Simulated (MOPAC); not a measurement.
# CH7FGeSi (SMILES [CH3][GeH]([F])[SiH3]): MNDO

Aim: the vertical ionisation energy of CH7FGeSi at MNDO, from 2 runs. 

The calculation is run with MOPAC 23.2.5.

**1. The structure to begin with**

The species is CH7FGeSi (11 atoms), meant as a singlet with charge 0. As SMILES, `[CH3][GeH]([F])[SiH3]`. The shape was relaxed beforehand at MNDO.

Bond lengths: C1–Ge2 1.934 Å, Ge2–F3 1.746 Å, Ge2–Si4 2.370 Å, C1–H5 1.106 Å, C1–H6 1.106 Å, C1–H7 1.107 Å, Ge2–H8 1.486 Å, Si4–H9 1.377 Å, Si4–H10 1.376 Å, Si4–H11 1.377 Å. Some angles: C1–Ge2–F3 105.8°, C1–Ge2–Si4 114.5°, F3–Ge2–Si4 111.6°, C1–Ge2–H8 108.1°, F3–Ge2–H8 105.8°, Si4–Ge2–H8 110.4°, Ge2–C1–H5 112.5°, Ge2–C1–H6 111.7°, Ge2–C1–H7 111.4°, Ge2–Si4–H9 111.2°.

**2. Vibrational wavenumbers at MNDO**

job.mop

```
force thermo(200,600,200) singlet mndo aux(precision=6) threads=1
frequencies of CH7FGeSi
[CH3][GeH]([F])[SiH3]
C     -1.001231 +1     1.411269 +1    -0.426566 +1
Ge     0.609024 +1     0.340771 +1    -0.403037 +1
F      1.835428 +1     1.342039 +1     0.333543 +1
Si     0.391910 +1    -1.738869 +1     0.713091 +1
H     -1.338685 +1     1.690374 +1     0.589522 +1
H     -1.840633 +1     0.877854 +1    -0.911122 +1
H     -0.852073 +1     2.353835 +1    -0.987244 +1
H      1.046397 +1     0.132122 +1    -1.808322 +1
H     -0.008693 +1    -1.564422 +1     2.018529 +1
H      1.582032 +1    -2.429777 +1     0.710916 +1
H     -0.554182 +1    -2.511321 +1     0.076241 +1
```

Command:

```sh
mopac job.mop
```

job.out:

```text
MOPAC v23.2.5
MNDO CALCULATION RESULTS
[...]
           Empirical Formula: C H7 Ge F Si  =    11 atoms
      MOLECULAR POINT GROUP   :   C1
[...]
 DIPOLE           X         Y         Z       TOTAL
 POINT-CHG.     0.270    -2.232     0.780     2.380
 HYBRID        -0.640     0.347    -0.248     0.769
 SUM           -0.371    -1.885     0.531     1.994
          GRADIENT NORM =   0.08907
[...]
          ZERO POINT ENERGY      46.488 KCAL/MOL
[...]
 FREQUENCY            50.43         Si 4 -- H  9         +29.2% (807.3%)      0.0%
[...]
 FREQUENCY           103.00         C  1 -- H  7         +33.3% (601.9%)      0.0%
[...]
 FREQUENCY          2369.86         Si 4 -- H 10         +38.0% ( 60.6%)     98.6%
[...]
 FREQUENCY          3270.22         C  1 -- H  7         +64.0% ( 82.2%)     98.9%
[...]
 FREQUENCY          3271.81         C  1 -- H  6         +57.0% ( 77.6%)     98.2%
[...]
 FREQUENCY          3350.95         C  1 -- H  6         +34.0% ( 56.4%)     96.7%
[...]
   TEMP. (K)   PARTITION FUNCTION   H.O.F.    ENTHALPY  HEAT CAPACITY ENTROPY
                                   KCAL/MOL   CAL/MOLE    CAL/K/MOL  CAL/K/MOL
 298.00  VIB.     0.1330D+03                  3152.8181    20.0430    20.2981
         ROT.     0.1802D+06                   888.2803     2.9808    27.0297
         INT.     0.2397D+08                  4041.0984    23.0238    47.3278
         TRA.     0.1580D+28                  1480.4672     4.9680    40.6918
         TOT.                      -52.648    5521.5656    27.9918    88.0196
 200.00  VIB.     0.2239D+02                  1471.5545    14.1324    13.5353
         ROT.     0.9908D+05                   596.1613     2.9808    25.8410
[...]
           FORCE CONSTANT IN CARTESIAN COORDINATES (Millidynes/A)
    ATOM   CHEMICAL       X               Y               Z
   NUMBER   SYMBOL  FORCE CONSTANT  FORCE CONSTANT  FORCE CONSTANT
      1       C        6.288910        8.330724        8.236775
      2      Ge        4.501286        6.219735        3.725269
      3       F        0.707762        4.866154        0.271752
      4      Si        4.487241        4.316072        3.890617
      5       H        1.377412        1.731036        4.252843
      6       H        1.332752        5.333711        0.697917
      7       H        1.319082        1.970850        4.073297
      8       H        0.502531        0.641620        2.003892
      9       H        0.565203        0.686225        2.509349
     10       H        3.172413        0.306039        0.287383
[...]
 * JOB ENDED NORMALLY *
[...]
```

Run time: 0.2 s. Hardware: 1 thread of Arm Neoverse N1, shared host.

**3. The doublet cation: a single-point energy at MNDO**

run.mop

```
MNDO DOUBLET CHARGE=1 DISP 1SCF AUX(PRECISION=9) THREADS=1


C     -1.001231 +1     1.411269 +1    -0.426566 +1
Ge     0.609024 +1     0.340771 +1    -0.403037 +1
F      1.835428 +1     1.342039 +1     0.333543 +1
Si     0.391910 +1    -1.738869 +1     0.713091 +1
H     -1.338685 +1     1.690374 +1     0.589522 +1
H     -1.840633 +1     0.877854 +1    -0.911122 +1
H     -0.852073 +1     2.353835 +1    -0.987244 +1
H      1.046397 +1     0.132122 +1    -1.808322 +1
H     -0.008693 +1    -1.564422 +1     2.018529 +1
H      1.582032 +1    -2.429777 +1     0.710916 +1
H     -0.554182 +1    -2.511321 +1     0.076241 +1
```

Command:

```sh
mopac run.mop
```

run.out, shortened:

```text
MOPAC v23.2.5
MNDO CALCULATION RESULTS
[...]
           Empirical Formula: C H7 Ge F Si  =    11 atoms
      MOLECULAR POINT GROUP   :   C1
[...]
     SCF FIELD WAS ACHIEVED
[...]
                              SUM =        169.41814 KCAL/MOL = FINAL HEAT OF FORMATION
          TOTAL ENERGY            =       -864.89648 EV
          ELECTRONIC ENERGY       =      -2313.21691 EV
          CORE-CORE REPULSION     =       1448.32044 EV
          COSMO AREA              =        141.59 SQUARE ANGSTROMS
          COSMO VOLUME            =        136.71 CUBIC ANGSTROMS
          IONIZATION POTENTIAL    =         16.035741 EV
          ALPHA SOMO LUMO (EV)    =        -16.036 -6.993
          BETA  SOMO LUMO (EV)    =        -16.603 -9.412
          NO. OF ALPHA ELECTRONS  =         13
          NO. OF BETA  ELECTRONS  =         12
          MOLECULAR WEIGHT        =        138.7402         POINT GROUP:  C1
[...]
                             CARTESIAN COORDINATES
   1    C       -1.001231000     1.411269000    -0.426566000
[...]
              NET ATOMIC CHARGES AND DIPOLE CONTRIBUTIONS
  ATOM NO.   TYPE          CHARGE      No. of ELECS.   s-Pop       p-Pop
    1          C          -0.369423        4.3694     1.26948     3.09994
    2         Ge           1.405394        2.5946     0.90246     1.69214
    3          F          -0.476578        7.4766     1.88491     5.59167
    4         Si           1.303760        2.6962     1.12478     1.57146
    5          H           0.041933        0.9581     0.95807
    6          H           0.037280        0.9627     0.96272
    7          H           0.075643        0.9244     0.92436
    8          H          -0.250931        1.2509     1.25093
    9          H          -0.254933        1.2549     1.25493
   10          H          -0.253165        1.2532     1.25316
   11          H          -0.258978        1.2590     1.25898
 DIPOLE           X         Y         Z       TOTAL
 POINT-CHG.    -1.887    -5.562     0.372     5.885
 HYBRID         0.010     0.429     0.337     0.546
 SUM           -1.877    -5.133     0.709     5.511
[...]
                    (S**2)  =    0.754904
[...]
 * JOB ENDED NORMALLY *
[...]
```

It took 0.04 s on 1 thread of Arm Neoverse N1, shared host.

**4. Summary of results**

Level: MNDO.

```
                                          quantity           value
                    run 2, MNDO: heat of formation  -52.6 kcal/mol
           run 2, MNDO: lowest harmonic wavenumber         50 cm⁻¹
          run 2, MNDO: highest harmonic wavenumber       3351 cm⁻¹
                    run 2, MNDO: zero-point energy    194.5 kJ/mol
                      doublet cation: total energy    -31.78436 Eh
        doublet cation: HOMO energy (over α and β)       -16.04 eV
        doublet cation: LUMO energy (over α and β)        -9.41 eV
                 doublet cation: heat of formation  169.4 kcal/mol
                              doublet cation: ⟨S²⟩           0.755
vertical ionisation energy (to the doublet cation)        9.630 eV
```

The vertical ionisation energy comes to 9.63 eV (222 kcal/mol). All 27 modes (run 2, MNDO) are real, so the shape is a minimum at this level.
